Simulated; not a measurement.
**NaCa2: one candidate structure**

Aim: relax NaCa2 from this start, AlB2 type (P6/mmm, No. 191), and see where it ends.

Computed with an electronic-structure code (DFT PBE, scalar-relativistic, plane waves, PAW, unless a step's input says otherwise).

## (1) The structure to begin with

Symmetry: P6/mmm, No. 191, hexagonal system. Conventional cell: a = 4.261 Å, b = 4.261 Å, c = 4.601 Å, α = 90.00°, β = 90.00°, γ = 120.00°. Around Na (site symmetry 6/mmm) lie 12 Ca at 3.37 Å. Ca (site symmetry -6m2) is surrounded by 3 Ca at 2.46 Å.

As a file:

```cif
data_structure
_symmetry_space_group_name_H-M 'P6/mmm'
_symmetry_Int_Tables_number 191
_cell_length_a 4.2609
_cell_length_b 4.2609
_cell_length_c 4.6006
_cell_angle_alpha 90.000
_cell_angle_beta 90.000
_cell_angle_gamma 120.000
_cell_volume 72.33
loop_
_atom_site_label
_atom_site_type_symbol
_atom_site_symmetry_multiplicity
_atom_site_Wyckoff_symbol
_atom_site_fract_x
_atom_site_fract_y
_atom_site_fract_z
_atom_site_occupancy
Na1 Na 1 a 0.00000 0.00000 0.00000 1
Ca1 Ca 2 d 0.33333 0.66667 0.50000 1
```

## (2) Quick check of gap, pressure and forces

Contents of input.yaml:

```yaml
crystal:
  lattice:
    - [4.2608638337, 0.0, 0.0]
    - [-2.1304319168, 3.690016322, 0.0]
    - [0.0, 0.0, 4.6006004849]
  atoms:
    - { symbol: Na, position: [0.0, 0.0, 0.0] }
    - { symbol: Ca, position: [0.3333333333, 0.6666666667, 0.5] }
    - { symbol: Ca, position: [0.6666666667, 0.3333333333, 0.5] }
basis:
  ecutwfc: 420
kpoints:
  mp_grid: { grid: [6, 6, 4] }
hamiltonian:
  xc: pbe
scf:
  occupations: { method: gaussian, width: 0.1 }
  lower_state_search: "off"
output:
  forces: true
  stress: true
  eigenvalues: true
```

The run is started by

```bash
> dft run input.yaml --threads 1 --pin off --max-ram 2560MiB --backend cpu --events-out ev --progress --plain --runs-dir out
```

The log of the run (excerpt; [...] marks lines left out):

```text
[...]
SCF converged after 7 iterations
Free energy (F): -5115.327512 eV
[...]
E sigma→0 (E₀):  -5115.316846 eV
Entropy (-TS):   -0.021331 eV (-7.110 meV/atom)
Fermi energy:    7.834851 eV
[...]
--- Forces (eV/Å), atoms counted from 1 ---
  atom   1  Na     0.00000000     0.00000000     0.00000000
  atom   2  Ca    -0.00000000     0.00000000     0.00000000
  atom   3  Ca     0.00000000     0.00000000     0.00000000
[...]
--- Stress (GPa, compression-positive) ---
       20.401508      -0.000000       0.000000
       -0.000000      20.401508       0.000000
        0.000000       0.000000       4.211343
  P = ⅓ Tr σ = 15.0048 GPa (150.048 kbar)
--- Band table (eV; the first three rows and the last of 21) ---
  k-point 0: bands = ["-44.0361", "-34.4997", "-33.4466", "-16.2937", "-16.2937", "-15.9995", "-15.9739", "-15.9739", "-15.2607", "-14.5036", "-14.2086", "-14.2086", "3.6168", "7.2926", "9.1959", "9.1959", "9.2891", "9.2891", "10.6832"]
[...]
```

Wall time 1.6 s (1 thread of Arm Neoverse V2, shared host); peak memory 0.3 GiB.

The probe gives pressure 15.0 GPa, largest force 0.00 eV/Å, gap on this mesh none (metal). Stress or forces are large, so a loose relaxation on a coarse mesh comes first.

## (3) A loose first relaxation

Edit input.yaml of step 2 so:

```diff
@@ -22 +22,6 @@
   eigenvalues: true
+relax:
+  adjacent_minimum: "off"
+  f_tol: 0.04
+  max_steps: 70
+  cell: { stress_tol: 0.4 }
```

The run is started by

```bash
> dft run input.yaml --threads 1 --pin off --max-ram 2560MiB --backend cpu --events-out ev --progress --plain --runs-dir out
```

The log of the run:

```text
Warning: RAYON_NUM_THREADS=1 ignored (pool sized by the plan → 1); use --threads N
Engine: dft, aarch64-unknown-linux-gnu
Pseudopotentials: kind: paw
Pseudopotential: Na, paw, valence charge 9, recommended cutoff 420 eV (normal), Na.paw
Pseudopotential: Ca, paw, valence charge 10, recommended cutoff 420 eV (normal), Ca.paw
Functional definition: PBE
  parameter kappa = 0.804
  parameter beta = 0.06672455060314922
  exchange = pbe_x(kappa = kappa, mu = beta*pi^2/3)
  correlation = pbe_c(beta = beta)
Crystal: 3 atoms, lattice volume = 72.334 Å³
Basis set: ecut = 420 eV, 1413 PW (Γ), exchange–correlation on 60×60×64 points (8 copies of the dense FFT grid, shifted against one another)
Bands: 19, of which v1, the nominal top of the filled ones, is band 15 counted from 1 (14 counted from 0)
Symmetry: 24 space group operations
Space group: P6/mmm (ITA 191), of the structure as read, at distance tolerance 4.2e-5 Å
k-points: 21 of 144
Non-local potential: Na, projectors of the file, l = 0: 3, l = 1: 2, l = 2: 1
Non-local potential: Ca, projectors of the file, l = 0: 3, l = 1: 2, l = 2: 2
PAW form: soft (Blöchl's): semilocal exchange-correlation on the pseudo side does not see the compensation charge
PAW one-centre angular grid: Na, 110 points (default); XC on 64 Gauss nodes
PAW one-centre angular grid: Ca, 110 points (default); XC on 64 Gauss nodes
Initial density: superposition of atomic densities (neutral atoms: chi_scale 0, normalization atom), corrected by the library's trained network
Initial wavefunctions: pseudopotential atomic-orbital guess
Functional: x = pbe(κ = 0.804, μ = 0.2195149727645171), c = pbe(β = 0.06672455060314922)
SCF iter   1: F=—  HF=-5115.356090 eV  |F-HF|=—  |Δ(HF+E_count)|=         —  Δρ=6.47e-3  dr2=9.40e-2  ethr=1.77e-3  ⟨swp⟩=6.2  Hψ=2290  notcnv=0
preconditioner: auto → Kerker (q_TF=auto, 2.343 Å⁻¹)  [metal: Δε(μ)=0.019 eV  Ē_g=2.539 eV  σ=0.100 eV  W_gap=0.10  n_scr=20 (ndim 8)  ℏωp=9.8 eV  f_vac=0.000  D(μ)=3.20/eV (n_scr^D=22)]
SCF iter   2: F=—  HF=-5115.340555 eV  |F-HF|=—  |Δ(HF+E_count)|=   1.55e-2  Δρ=3.89e-3  dr2=4.09e-2  ethr=3.24e-4  ⟨swp⟩=1.9  Hψ=601  notcnv=0  defer=2
SCF iter   3: F=—  HF=-5115.328619 eV  |F-HF|=—  |Δ(HF+E_count)|=   1.19e-2  Δρ=1.08e-3  dr2=2.66e-3  ethr=1.41e-4  ⟨swp⟩=2.0  Hψ=444  notcnv=0  defer=2
SCF iter   4: F=—  HF=-5115.327723 eV  |F-HF|=—  |Δ(HF+E_count)|=   8.96e-4  Δρ=3.74e-4  dr2=9.80e-5  ethr=9.19e-6  ⟨swp⟩=2.2  Hψ=595  notcnv=0  defer=2
SCF iter   5: F=—  HF=-5115.327514 eV  |F-HF|=—  |Δ(HF+E_count)|=   2.09e-4  Δρ=1.15e-4  dr2=1.20e-5  ethr=3.38e-7  ⟨swp⟩=2.0  Hψ=683  notcnv=0  defer=4
SCF iter   6: F=—  HF=-5115.327512 eV  |F-HF|=—  |Δ(HF+E_count)|=   2.30e-6  Δρ=2.58e-5  dr2=4.73e-7  ethr=4.15e-8  ⟨swp⟩=2.0  Hψ=682  notcnv=0  defer=4
SCF iter   7: F=-5115.327512 eV  HF=-5115.327512 eV  |F-HF|=2.65e-8  |Δ(HF+E_count)|=   6.38e-8  Δρ=7.30e-6  dr2=6.65e-8  ethr=3.45e-10  ⟨swp⟩=6.5  Hψ=1903  notcnv=0
SCF 1 converged in 7 iterations: F = -5115.327512 eV  dr2 = 6.65e-8
relax step   1: F+E_penalty+E_count = -5115.32751156 eV  Δ(F+E_penalty+E_count) = +0.000e0 eV  max|allowed force component| = 4.934e-17 eV/Å  Δτ_max = 0.0000 Å  P = +15.005 GPa  Ω = 72.334 Å³  (7 SCF iters, dr2 threshold 1.00e-7 eV, accepted)
Crystal: 3 atoms, lattice volume = 80.194 Å³
Basis set: ecut = 420 eV, 1569 PW (Γ), exchange–correlation on 60×60×64 points (8 copies of the dense FFT grid, shifted against one another)
Initial density: handed on by an earlier stage of this run
Initial wavefunctions: those handed on with the density
iter 1 solved again at ethr=3.26e-4 eV; its pass at ethr=3.10e-3 eV (dr2=9.44e-2 eV) is discarded
SCF iter   1: F=—  HF=-5116.177276 eV  |F-HF|=—  |Δ(HF+E_count)|=         —  Δρ=5.96e-3  dr2=9.54e-2  ethr=3.26e-4  ⟨swp⟩=1.0  Hψ=2464  notcnv=0
preconditioner: auto → Kerker (q_TF=auto, 2.303 Å⁻¹)  [metal: Δε(μ)=0.079 eV  Ē_g=2.445 eV  σ=0.100 eV  W_gap=0.42  n_scr=20 (ndim 8)  ℏωp=9.3 eV  f_vac=0.000  D(μ)=2.93/eV (n_scr^D=20)]
SCF iter   2: F=—  HF=-5116.160483 eV  |F-HF|=—  |Δ(HF+E_count)|=   1.68e-2  Δρ=3.63e-3  dr2=3.54e-2  ethr=3.26e-4  ⟨swp⟩=1.8  Hψ=426  notcnv=0
SCF iter   3: F=—  HF=-5116.150987 eV  |F-HF|=—  |Δ(HF+E_count)|=   9.50e-3  Δρ=7.97e-4  dr2=1.20e-3  ethr=1.22e-4  ⟨swp⟩=2.0  Hψ=452  notcnv=0
SCF iter   4: F=—  HF=-5116.150598 eV  |F-HF|=—  |Δ(HF+E_count)|=   3.88e-4  Δρ=3.79e-4  dr2=1.78e-4  ethr=4.15e-6  ⟨swp⟩=2.3  Hψ=597  notcnv=0
SCF iter   5: F=—  HF=-5116.150429 eV  |F-HF|=—  |Δ(HF+E_count)|=   1.69e-4  Δρ=1.49e-4  dr2=2.01e-5  ethr=6.15e-7  ⟨swp⟩=2.0  Hψ=698  notcnv=0
SCF iter   6: F=—  HF=-5116.150421 eV  |F-HF|=—  |Δ(HF+E_count)|=   8.40e-6  Δρ=3.89e-5  dr2=1.89e-6  ethr=6.92e-8  ⟨swp⟩=2.0  Hψ=697  notcnv=0
SCF iter   7: F=-5116.150420 eV  HF=-5116.150420 eV  |F-HF|=2.20e-8  |Δ(HF+E_count)|=   5.29e-8  Δρ=7.99e-6  dr2=9.53e-8  ethr=1.03e-9  ⟨swp⟩=5.8  Hψ=1793  notcnv=0
SCF 2 converged in 7 iterations: F = -5116.150420 eV  dr2 = 9.53e-8
relax step   2: F+E_penalty+E_count = -5116.15042043 eV  Δ(F+E_penalty+E_count) = -8.229e-1 eV  max|allowed force component| = 7.401e-17 eV/Å  Δτ_max = 0.0000 Å  P = +10.871 GPa  Ω = 80.194 Å³  energy of the carried Pulay correction = -2.843e-4 eV  (7 SCF iters, dr2 threshold 3.00e-7 eV, accepted)
Crystal: 3 atoms, lattice volume = 87.701 Å³
Basis set: ecut = 420 eV, 1677 PW (Γ), exchange–correlation on 60×60×64 points (8 copies of the dense FFT grid, shifted against one another)
iter 1 solved again at ethr=2.68e-4 eV; its pass at ethr=3.10e-3 eV (dr2=7.78e-2 eV) is discarded
SCF iter   1: F=—  HF=-5116.838802 eV  |F-HF|=—  |Δ(HF+E_count)|=         —  Δρ=5.13e-3  dr2=7.79e-2  ethr=2.68e-4  ⟨swp⟩=1.0  Hψ=2681  notcnv=0
preconditioner: auto → Kerker (q_TF=auto, 2.269 Å⁻¹)  [metal: Δε(μ)=0.039 eV  Ē_g=2.327 eV  σ=0.100 eV  W_gap=0.21  n_scr=20 (ndim 8)  ℏωp=8.9 eV  f_vac=0.000  D(μ)=3.95/eV (n_scr^D=28)]
SCF iter   2: F=—  HF=-5116.825862 eV  |F-HF|=—  |Δ(HF+E_count)|=   1.29e-2  Δρ=3.06e-3  dr2=2.76e-2  ethr=2.68e-4  ⟨swp⟩=1.4  Hψ=411  notcnv=0
SCF iter   3: F=—  HF=-5116.819046 eV  |F-HF|=—  |Δ(HF+E_count)|=   6.82e-3  Δρ=5.83e-4  dr2=7.61e-4  ethr=9.52e-5  ⟨swp⟩=2.0  Hψ=449  notcnv=0
SCF iter   4: F=—  HF=-5116.818830 eV  |F-HF|=—  |Δ(HF+E_count)|=   2.16e-4  Δρ=3.03e-4  dr2=1.31e-4  ethr=2.62e-6  ⟨swp⟩=2.2  Hψ=564  notcnv=0
SCF iter   5: F=—  HF=-5116.818730 eV  |F-HF|=—  |Δ(HF+E_count)|=   9.97e-5  Δρ=1.36e-4  dr2=1.53e-5  ethr=4.52e-7  ⟨swp⟩=2.0  Hψ=659  notcnv=0
SCF iter   6: F=—  HF=-5116.818722 eV  |F-HF|=—  |Δ(HF+E_count)|=   7.96e-6  Δρ=3.20e-5  dr2=1.49e-6  ethr=5.27e-8  ⟨swp⟩=2.0  Hψ=690  notcnv=0
SCF iter   7: F=-5116.818722 eV  HF=-5116.818722 eV  |F-HF|=3.40e-8  |Δ(HF+E_count)|=   5.66e-8  Δρ=7.72e-6  dr2=8.59e-8  ethr=1.03e-9  ⟨swp⟩=5.8  Hψ=1686  notcnv=0
SCF 3 converged in 7 iterations: F = -5116.818722 eV  dr2 = 8.59e-8
relax step   3: F+E_penalty+E_count = -5116.81872217 eV  Δ(F+E_penalty+E_count) = -6.683e-1 eV  max|allowed force component| = 4.009e-17 eV/Å  Δτ_max = 0.0000 Å  P = +8.174 GPa  Ω = 87.701 Å³  energy of the carried Pulay correction = -5.222e-4 eV  (7 SCF iters, dr2 threshold 3.00e-7 eV, accepted)
[... from here on, the SCF cycles and remarks between the steps are left out ...]
relax step   4: F+E_penalty+E_count = -5117.42180664 eV  Δ(F+E_penalty+E_count) = -6.031e-1 eV  max|allowed force component| = 9.560e-17 eV/Å  Δτ_max = 0.0000 Å  P = +6.678 GPa  Ω = 94.729 Å³  energy of the carried Pulay correction = -7.185e-4 eV  (6 SCF iters, dr2 threshold 3.00e-7 eV, accepted)
relax step   5: F+E_penalty+E_count = -5118.01979609 eV  Δ(F+E_penalty+E_count) = -5.980e-1 eV  max|allowed force component| = 5.551e-17 eV/Å  Δτ_max = 0.0000 Å  P = +5.152 GPa  Ω = 97.990 Å³  energy of the carried Pulay correction = -7.729e-4 eV  (6 SCF iters, dr2 threshold 3.00e-7 eV, accepted)
relax step   6: F+E_penalty+E_count = -5118.45379717 eV  Δ(F+E_penalty+E_count) = -4.340e-1 eV  max|allowed force component| = 7.710e-17 eV/Å  Δτ_max = 0.0000 Å  P = +3.060 GPa  Ω = 102.248 Å³  energy of the carried Pulay correction = -8.578e-4 eV  (6 SCF iters, dr2 threshold 3.00e-7 eV, accepted)
relax step   7: F+E_penalty+E_count = -5118.77508485 eV  Δ(F+E_penalty+E_count) = -3.213e-1 eV  max|allowed force component| = 1.927e-17 eV/Å  Δτ_max = 0.0000 Å  P = +1.119 GPa  Ω = 104.016 Å³  energy of the carried Pulay correction = -8.659e-4 eV  (6 SCF iters, dr2 threshold 3.00e-7 eV, accepted)
relax step   8: F+E_penalty+E_count = -5118.88388477 eV  Δ(F+E_penalty+E_count) = -1.088e-1 eV  max|allowed force component| = 4.626e-18 eV/Å  Δτ_max = 0.0000 Å  P = +0.279 GPa  Ω = 102.223 Å³  energy of the carried Pulay correction = -7.862e-4 eV  (6 SCF iters, dr2 threshold 3.00e-7 eV, accepted)
relax step   9: F+E_penalty+E_count = -5118.88730464 eV  Δ(F+E_penalty+E_count) = -3.420e-3 eV  max|allowed force component| = 1.773e-17 eV/Å  Δτ_max = 0.0000 Å  P = -0.022 GPa  Ω = 101.778 Å³  energy of the carried Pulay correction = -7.659e-4 eV  (5 SCF iters, dr2 threshold 3.00e-7 eV, accepted)
relax step  10: F+E_penalty+E_count = -5119.26395445 eV  Δ(F+E_penalty+E_count) = -3.766e-1 eV  max|allowed force component| = 2.390e-17 eV/Å  Δτ_max = 0.0000 Å  P = +4.095 GPa  Ω = 101.778 Å³  stress off target by 5.84e0 GPa  SCF on the basis re-selected at this cell (its energy is not comparable with the rows above)  (7 SCF iters)
relax step  11: F+E_penalty+E_count = -5119.48382280 eV  Δ(F+E_penalty+E_count) = -2.199e-1 eV  max|allowed force component| = 2.082e-17 eV/Å  Δτ_max = 0.0000 Å  P = +1.952 GPa  Ω = 112.545 Å³  energy of the carried Pulay correction = -6.001e-4 eV  (6 SCF iters, dr2 threshold 3.00e-7 eV, accepted)
relax step  12: F+E_penalty+E_count = -5119.59809957 eV  Δ(F+E_penalty+E_count) = -1.143e-1 eV  max|allowed force component| = 2.313e-18 eV/Å  Δτ_max = 0.0000 Å  P = +0.904 GPa  Ω = 119.033 Å³  energy of the carried Pulay correction = -1.072e-3 eV  (5 SCF iters, dr2 threshold 3.00e-7 eV, accepted)
relax step  13: F+E_penalty+E_count = -5119.62228232 eV  Δ(F+E_penalty+E_count) = -2.418e-2 eV  max|allowed force component| = 1.658e-17 eV/Å  Δτ_max = 0.0000 Å  P = +0.123 GPa  Ω = 125.492 Å³  energy of the carried Pulay correction = -1.501e-3 eV  (5 SCF iters, dr2 threshold 3.00e-7 eV, accepted)
Basis set: ecut = 420 eV, 2395 PW (Γ), exchange–correlation on 90×90×54 points (8 copies of the dense FFT grid, shifted against one another)
iter 1 solved again at ethr=1.41e-7 eV; its pass at ethr=3.10e-3 eV (dr2=4.09e-5 eV) is discarded
SCF iter   1: F=—  HF=-5119.623231 eV  |F-HF|=—  |Δ(HF+E_count)|=         —  Δρ=3.88e-4  dr2=9.84e-6  ethr=1.41e-7  ⟨swp⟩=3.4  Hψ=3326  notcnv=0
preconditioner: auto → Kerker (q_TF=auto, 2.137 Å⁻¹)  [metal: Δε(μ)=0.086 eV  Ē_g=2.269 eV  σ=0.100 eV  W_gap=0.46  n_scr=26 (ndim 8)  ℏωp=7.4 eV  f_vac=0.000  D(μ)=2.80/eV (n_scr^D=8)]
SCF iter   2: F=—  HF=-5119.624330 eV  |F-HF|=—  |Δ(HF+E_count)|=   1.10e-3  Δρ=1.93e-4  dr2=1.96e-6  ethr=3.39e-8  ⟨swp⟩=2.0  Hψ=705  notcnv=0
SCF iter   3: F=—  HF=-5119.624660 eV  |F-HF|=—  |Δ(HF+E_count)|=   3.30e-4  Δρ=4.65e-5  dr2=2.92e-7  ethr=6.77e-9  ⟨swp⟩=2.1  Hψ=717  notcnv=0
SCF iter   4: F=—  HF=-5119.624679 eV  |F-HF|=—  |Δ(HF+E_count)|=   1.87e-5  Δρ=5.41e-6  dr2=1.42e-7  ethr=1.01e-9  ⟨swp⟩=2.0  Hψ=714  notcnv=0
SCF iter   5: F=—  HF=-5119.624679 eV  |F-HF|=—  |Δ(HF+E_count)|=   3.44e-9  Δρ=1.77e-6  dr2=1.42e-8  ethr=4.90e-10  ⟨swp⟩=2.0  Hψ=451  notcnv=0
SCF iter   6: F=-5119.624679 eV  HF=-5119.624679 eV  |F-HF|=6.37e-11  |Δ(HF+E_count)|=   4.35e-9  Δρ=3.63e-7  dr2=3.14e-10  ethr=6.62e-12  ⟨swp⟩=3.0  Hψ=1286  notcnv=0
SCF 14 converged in 6 iterations: F = -5119.624679 eV  dr2 = 3.14e-10
relax step  14: F+E_penalty+E_count = -5119.62467914 eV  Δ(F+E_penalty+E_count) = -2.397e-3 eV  max|allowed force component| = 7.324e-18 eV/Å  Δτ_max = 0.0000 Å  P = +0.159 GPa  Ω = 125.492 Å³  stress off target by 2.42e-1 GPa  SCF on the basis re-selected at this cell (its energy is not comparable with the rows above)  (6 SCF iters)
basis re-selected at this cell: Δ(F+E_penalty+E_count) = -2.397e-3 eV, ΔP = +0.036 GPa vs the last step (what re-selecting the basis moved, of the pressure what is left beyond the Pulay correction that the steps carried, after the strain that the cell walked since its last selection, with what the two solves' SCF thresholds leave and, on support functions, any second-order correction that the steps lacked; it is no measure of the basis error at this ecutwfc). The dense FFT grid was sized anew with the basis: this SCF ran on 45×45×27 points, the steps before it on 40×40×25, so part of this shift can come from that change (see relax.cell in the input reference). This SCF's stress stands 2.42e-1 GPa from its target on what of the cell is left free (relax.cell.stress_tol is 4.00e-1 GPa) and its largest allowed force component is 7.32e-18 eV/Å (relax.f_tol is 4.00e-2 eV/Å): within both
SCF converged after 6 iterations
Free energy (F): -5119.624679 eV
Harris-Foulkes:  -5119.624679 eV  (|F-HF|=6.37e-11)
Internal energy: -5119.610710 eV  (E = F + TS)
E sigma→0 (E₀):  -5119.617695 eV
Entropy (-TS):   -0.013969 eV (-4.656 meV/atom)
Fermi energy:    3.775611 eV
--- Per-component energies (eV) ---
  E_band       = -598.303942
  E_kinetic    = 670.492808
  E_local      = -3176.022790  (includes V_loc(G=0)·N_el)
  E_nonlocal   = 242.568948
  E_hartree    = 1110.463669
  E_xc         = -309.693985
  E_vxc        = -387.449699  (∫ρ·V_xc dr)
  E_paw        = -1979.625521  (= ΣΔE_a)
  E_vpaw       = -168.820890  (= ΣTr[D̂ρ^β])
  E_aug_tail   = -0.000039  (compensation charges beyond the density's cutoff)
  E_ewald      = -1677.793799
  E_smearing   = -0.013969  (= −TS)
  E_closure    = -0.000000  (closes the sum)
  Σ components = -5119.624679   (vs F -5119.624679, Δ=0.00e0)
--- Forces (eV/Å), atoms counted from 1 ---
  atom   1  Na    -0.00000000    -0.00000000     0.00000000
  atom   2  Ca     0.00000000     0.00000000     0.00000000
  atom   3  Ca    -0.00000000    -0.00000000    -0.00000000
  max |Σ_I F_I| component: 2.31e-18 eV/Å
--- Stress (GPa, compression-positive) ---
        0.242163       0.000000       0.000000
        0.000000       0.242163       0.000000
        0.000000       0.000000      -0.008783
  P = ⅓ Tr σ = 0.1585 GPa (1.585 kbar)
--- Band table (eV; the first three rows and the last of 21) ---
  k-point 0: bands = ["-48.5979", "-38.6720", "-38.6516", "-20.5225", "-20.5150", "-20.5150", "-19.7175", "-19.7175", "-19.6054", "-19.6054", "-19.5703", "-19.5480", "0.0060", "4.1142", "4.1142", "4.3530", "4.3530", "4.4289", "4.4532"]
  k-point 1: bands = ["-48.5976", "-38.6682", "-38.6479", "-20.5316", "-20.5140", "-20.5140", "-19.7115", "-19.7115", "-19.6247", "-19.6009", "-19.6009", "-19.5987", "0.7316", "4.3692", "4.3692", "4.4750", "4.4975", "4.4975", "5.4769"]
  k-point 2: bands = ["-48.5973", "-38.6644", "-38.6443", "-20.5407", "-20.5130", "-20.5130", "-19.7055", "-19.7055", "-19.6785", "-19.6488", "-19.5964", "-19.5964", "2.4152", "2.9283", "4.3366", "4.3366", "5.3239", "5.3239", "5.5863"]
  k-point 20: bands = ["-48.5973", "-38.6543", "-38.6543", "-20.5409", "-20.5131", "-20.5131", "-19.7179", "-19.6635", "-19.6635", "-19.6513", "-19.6513", "-19.5838", "3.4365", "3.7216", "3.7216", "4.1122", "4.1122", "4.1746", "5.4861"]
--- Relaxed structure (12 steps of the walk, 12 accepted, 2 SCFs on fresh bases) ---
  F+E_penalty+E_count = -5119.62467914 eV   max|allowed force component| = 7.324e-18 eV/Å   (the final SCF, on the basis selected at the relaxed cell)
  cell:  # Å, volume = 125.4921 Å³
    - [6.213971108644146, -4.20995982676912e-11, 0.0]
    - [-3.1069855542856133, 5.381456838489432, 0.0]
    - [0.0, 0.0, 3.7527297120677234]
  atoms:
    - { symbol: Na, position: [-1.3323940005595092e-34, -1.1598442791926195e-35, 0.0] }
    - { symbol: Ca, position: [0.33333333333333337, 0.6666666666666667, 0.5000000000000001] }
    - { symbol: Ca, position: [0.6666666666666667, 0.33333333333333337, 0.5000000000000001] }
```

Wall time 27 s (1 thread of Arm Neoverse V2, shared host); peak memory 0.36 GiB.

The steps of the relaxation:

```csv
step,E - E(step 1) (eV/cell),largest force component (eV/Å),pressure (GPa),volume (Å³)
1,0.0000,0.0000,15.00,72.33
2,-0.8229,0.0000,10.87,80.19
3,-1.4912,0.0000,8.17,87.70
4,-2.0943,0.0000,6.68,94.73
5,-2.6923,0.0000,5.15,97.99
6,-3.1263,0.0000,3.06,102.25
7,-3.4476,0.0000,1.12,104.02
8,-3.5564,0.0000,0.28,102.22
9,-3.5598,0.0000,-0.02,101.78
10,-3.9364,0.0000,4.09,101.78
11,-4.1563,0.0000,1.95,112.55
12,-4.2706,0.0000,0.90,119.03
13,-4.2948,0.0000,0.12,125.49
14,-4.2972,0.0000,0.16,125.49
```

Step 1 is the start. Steps 10, 14 each repeat the geometry before them on a plane-wave basis chosen anew, so the energy can jump there without any move.

|  | before | after | change |
| --- | --- | --- | --- |
| a (Å) | 4.261 | 6.214 | +45.8 % |
| b (Å) | 4.261 | 6.214 | +45.8 % |
| c (Å) | 4.601 | 3.753 | -18.4 % |
| volume (Å³/atom) | 24.11 | 41.83 | +73.5 % |
| shortest distance (Å) | 2.460 | 3.588 | +45.8 % |
| space group (0.01 Å) | P6/mmm | P6/mmm | same |

The run keeps the 24 symmetry operations of the start, so it could not have lowered the symmetry.

(Continued in part 2 of 4.)
